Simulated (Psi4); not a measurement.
# CBrClF2 (SMILES FC(F)(Cl)Br) at CCSD/cc-pVDZ

What is the vertical singlet–triplet gap of CBrClF2 at CCSD/cc-pVDZ? 

The results are computed with Psi4 1.11.

## 1. The structure to begin with

The species is CBrClF2 (5 atoms), meant as a singlet with charge 0. As SMILES, `FC(F)(Cl)Br`. The shape is that of a PBE0-D4/def2-TZVP optimisation.

Bond lengths: F1–C2 1.325 Å, C2–F3 1.325 Å, C2–Cl4 1.755 Å, C2–Br5 1.936 Å. Angles: F1–C2–F3 108.1°, F1–C2–Cl4 109.5°, F1–C2–Br5 109.1°, F3–C2–Cl4 109.5°, F3–C2–Br5 109.1°, Cl4–C2–Br5 111.6°.

## 2. The energy at CCSD/cc-pVDZ

Contents of job.py:

```python
import psi4

psi4.set_memory('1600 MB')
psi4.set_num_threads(1)
psi4.core.set_output_file('cbrclf2.out', False)

mol = psi4.geometry("""
F
C 1 1.325324
F 2 1.325358 1 108.06715
Cl 2 1.754858 1 109.50838 3 119.21857
Br 2 1.936184 1 109.06026 3 -118.43109
symmetry c1
""")

options = {'puream': True, 'e_convergence': 1e-09, 'd_convergence': 1e-08, 'scf_type': 'pk', 'num_frozen_docc': 17}
psi4.set_options(options)

e, wfn = psi4.energy('ccsd/cc-pVDZ', molecule=mol, return_wfn=True)
print(f'total energy {e:.8f} hartree = {e * 27.211386:.5f} eV')
for k, v in sorted(psi4.core.scalar_variables().items()):
    print(f'{k:45s} {v:18.10f}')
```

On the command line:

```sh
python job.py
```

cbrclf2.out:

```text
[...]
  Running in c1 symmetry.
[...]
  Nuclear repulsion =  442.820396195940134
[...]
  Multiplicity = 1
[...]
  Nalpha       = 38
  Nbeta        = 38
[...]
    Number of basis functions: 87
[...]
   @RHF iter   1: -3268.37124485891081   -1.64518e+00   8.64840e-03 ADIIS/DIIS
[...]
   @RHF iter  12: -3268.61738117376990   -4.54747e-12   4.44987e-09 DIIS
[...]
    Orbital Energies [Eh]
    ---------------------
    Doubly Occupied:
       1A   -490.107178     2A   -104.873456     3A    -65.243727
       4A    -58.600706     5A    -58.599099     6A    -58.599086
       7A    -26.371217     8A    -26.371192     9A    -11.546517
      10A    -10.602215    11A     -9.892717    12A     -8.069759
      13A     -8.065813    14A     -8.065812    15A     -7.506447
      16A     -7.496451    17A     -7.496426    18A     -3.243639
      19A     -3.238663    20A     -3.238642    21A     -3.226990
      22A     -3.226985    23A     -1.741516    24A     -1.669194
      25A     -1.192280    26A     -1.076336    27A     -0.936908
      28A     -0.829331    29A     -0.798261    30A     -0.791594
      31A     -0.719143    32A     -0.681347    33A     -0.645702
      34A     -0.543272    35A     -0.503950    36A     -0.501267
[...]
  @RHF Final Energy: -3268.61738117376990
   => Energetics <=
    Nuclear Repulsion Energy =            442.8203961959401340
    One-Electron Energy =               -5428.4657560362129516
    Two-Electron Energy =                1717.0279786665032589
    Total Energy =                      -3268.6173811737698998
[...]
 Multipole Moments:
 ------------------------------------------------------------------------------------
     Multipole            Electronic (a.u.)      Nuclear  (a.u.)        Total (a.u.)
 ------------------------------------------------------------------------------------
 L = 1.  Multiply by 2.5417464519 to convert [e a0] to [Debye]
 Dipole X            :         -7.0416383            6.9965096           -0.0451287
 Dipole Y            :          2.0846299           -1.8868459            0.1977840
 Dipole Z            :          1.5125780           -1.3691418            0.1434362
 Magnitude           :                                                    0.2484533
[...]
      * MP2 total energy                      = -3269.389164042186621
[...]
      * CCSD total energy                     = -3269.411624447833674
```

On the terminal:

```text
total energy -3269.41162445 hartree = -88965.22171 eV
CC D1 DIAGNOSTIC                                    0.0337161689
CC D2 DIAGNOSTIC                                    0.1537570470
CC NEW D1 DIAGNOSTIC                                0.0337161689
CC T1 DIAGNOSTIC                                    0.0096377639
CCSD CORRELATION ENERGY                            -0.7942432741
CCSD DOUBLES ENERGY                                -0.7942432741
CCSD ITERATIONS                                    17.0000000000
CCSD OPPOSITE-SPIN CORRELATION ENERGY              -0.5979913528
CCSD SAME-SPIN CORRELATION ENERGY                  -0.1962519212
CCSD SINGLES ENERGY                                 0.0000000000
CCSD TOTAL ENERGY                               -3269.4116244478
CURRENT CORRELATION ENERGY                         -0.7942432741
CURRENT ENERGY                                  -3269.4116244478
CURRENT REFERENCE ENERGY                        -3268.6173811738
DD SOLVATION ENERGY                                 0.0000000000
HF KINETIC ENERGY                                3267.8477775650
HF POTENTIAL ENERGY                             -6536.4651587387
HF TOTAL ENERGY                                 -3268.6173811738
HF VIRIAL RATIO                                     2.0002355078
MP2 CORRELATION ENERGY                             -0.7717828684
MP2 DOUBLES ENERGY                                 -0.7717828684
MP2 OPPOSITE-SPIN CORRELATION ENERGY               -0.5546618230
MP2 SAME-SPIN CORRELATION ENERGY                   -0.2171210454
MP2 SINGLES ENERGY                                 -0.0000000000
MP2 TOTAL ENERGY                                -3269.3891640422
NUCLEAR REPULSION ENERGY                          442.8203961959
ONE-ELECTRON ENERGY                             -5428.4657560362
PCM POLARIZATION ENERGY                             0.0000000000
PE ENERGY                                           0.0000000000
SCF ITERATION ENERGY                            -3268.6173811738
SCF ITERATIONS                                     12.0000000000
SCF TOTAL ENERGY                                -3268.6173811738
TWO-ELECTRON ENERGY                              1717.0279786665
```

Wall time 98 s (1 thread of Intel Xeon at 2.70GHz, shared host); peak memory 0.52 GiB.

## 3. The triplet at the same level

Contents of cbrclf2.in:

```
memory 1600 mb

molecule mol {
  0 3
  F     -1.109500     0.024800     0.813100
  C     -0.019800    -0.087100     0.067100
  F      0.823600    -0.897500     0.690400
  Cl    -0.444800    -0.770600    -1.492300
  Br     0.800400     1.656800    -0.119700
  symmetry c1
  no_reorient
  no_com
}

set {
  basis cc-pVDZ
  reference uhf
  puream true
  e_convergence 1e-09
  d_convergence 1e-08
  scf_type pk
  num_frozen_docc 17
  maxiter 100
}

E, wfn = energy('ccsd', return_wfn=True)
```

On the command line:

```sh
psi4 -i cbrclf2.in -o cbrclf2.out -n 1
```

cbrclf2.out:

```text
[...]
  Running in c1 symmetry.
[...]
  Nuclear repulsion =  442.820372606115654
[...]
  Multiplicity = 3
[...]
  Nalpha       = 39
  Nbeta        = 37
[...]
    Number of basis functions: 87
[...]
   @UHF iter   1: -3268.19601216314732   -1.46995e+00   7.65110e-03 ADIIS/DIIS
[...]
   @UHF iter  22: -3268.43045986205016   -1.81899e-12   4.53157e-09 DIIS
[...]
   @S^2 Observed:                2.014772520E+00
[...]
    Orbital Energies [Eh]
    ---------------------
    Alpha Occupied:
       1A   -490.161636     2A   -104.845153     3A    -65.296808
       4A    -58.657913     5A    -58.652726     6A    -58.650453
       7A    -26.341720     8A    -26.341697     9A    -11.450308
      10A    -10.574119    11A     -9.950869    12A     -8.042876
      13A     -8.038268    14A     -8.037619    15A     -7.572538
      16A     -7.554820    17A     -7.547936    18A     -3.302201
      19A     -3.298007    20A     -3.292627    21A     -3.281493
      22A     -3.280417    23A     -1.714296    24A     -1.641640
      25A     -1.194316    26A     -1.130626    27A     -0.934500
      28A     -0.808443    29A     -0.803124    30A     -0.772891
      31A     -0.697228    32A     -0.658807    33A     -0.655650
      34A     -0.575745    35A     -0.553837    36A     -0.509435
[...]
  @UHF Final Energy: -3268.43045986205016
   => Energetics <=
    Nuclear Repulsion Energy =            442.8203726061156544
    One-Electron Energy =               -5427.8605058036037008
    Two-Electron Energy =                1716.6096733354381740
    Total Energy =                      -3268.4304598620501565
  UHF NO Occupations:
  HONO-2 :   37  A 1.9962049
  HONO-1 :   38  A 1.0000000
[...]
 Multipole Moments:
 ------------------------------------------------------------------------------------
     Multipole            Electronic (a.u.)      Nuclear  (a.u.)        Total (a.u.)
 ------------------------------------------------------------------------------------
 L = 1.  Multiply by 2.5417464519 to convert [e a0] to [Debye]
 Dipole X            :        -33.2144169           33.5624809            0.3480639
 Dipole Y            :        -68.2683066           68.9956016            0.7272950
 Dipole Z            :         29.5442452          -29.5260258            0.0182194
 Magnitude           :                                                    0.8064976
[...]
      * MP2 total energy                      = -3269.174250469524850
[...]
      * CCSD total energy                     = -3269.203520674809170
[...]
```

Run time: 3.2 min. Hardware: 1 thread of Intel Xeon at 2.70GHz, shared host; peak memory 0.52 GiB.

## 4. Outcome

At CCSD/cc-pVDZ, 17 core orbitals frozen:

```
                                                           quantity           value
                                              singlet: total energy  -3269.41162 Eh
                       singlet: HOMO energy (Hartree–Fock orbitals)       -12.01 eV
                       singlet: LUMO energy (Hartree–Fock orbitals)         2.84 eV
                     singlet: HOMO–LUMO gap (Hartree–Fock orbitals)        14.85 eV
              singlet: correlation energy (17 core orbitals frozen)      -794.2 mEh
                                             singlet: T1 diagnostic           0.010
                                              triplet: total energy  -3269.20352 Eh
triplet: HOMO energy (Hartree–Fock orbitals) (highest over α and β)        -7.10 eV
 triplet: LUMO energy (Hartree–Fock orbitals) (lowest over α and β)        -2.27 eV
              triplet: correlation energy (17 core orbitals frozen)      -773.1 mEh
                         triplet: ⟨S²⟩ of the reference determinant           2.015
                                             triplet: T1 diagnostic           0.021
                   vertical energy of the triplet above the singlet        5.663 eV
```

What this shows: At this shape the triplet lies 5.66 eV (131 kcal/mol) above the singlet.
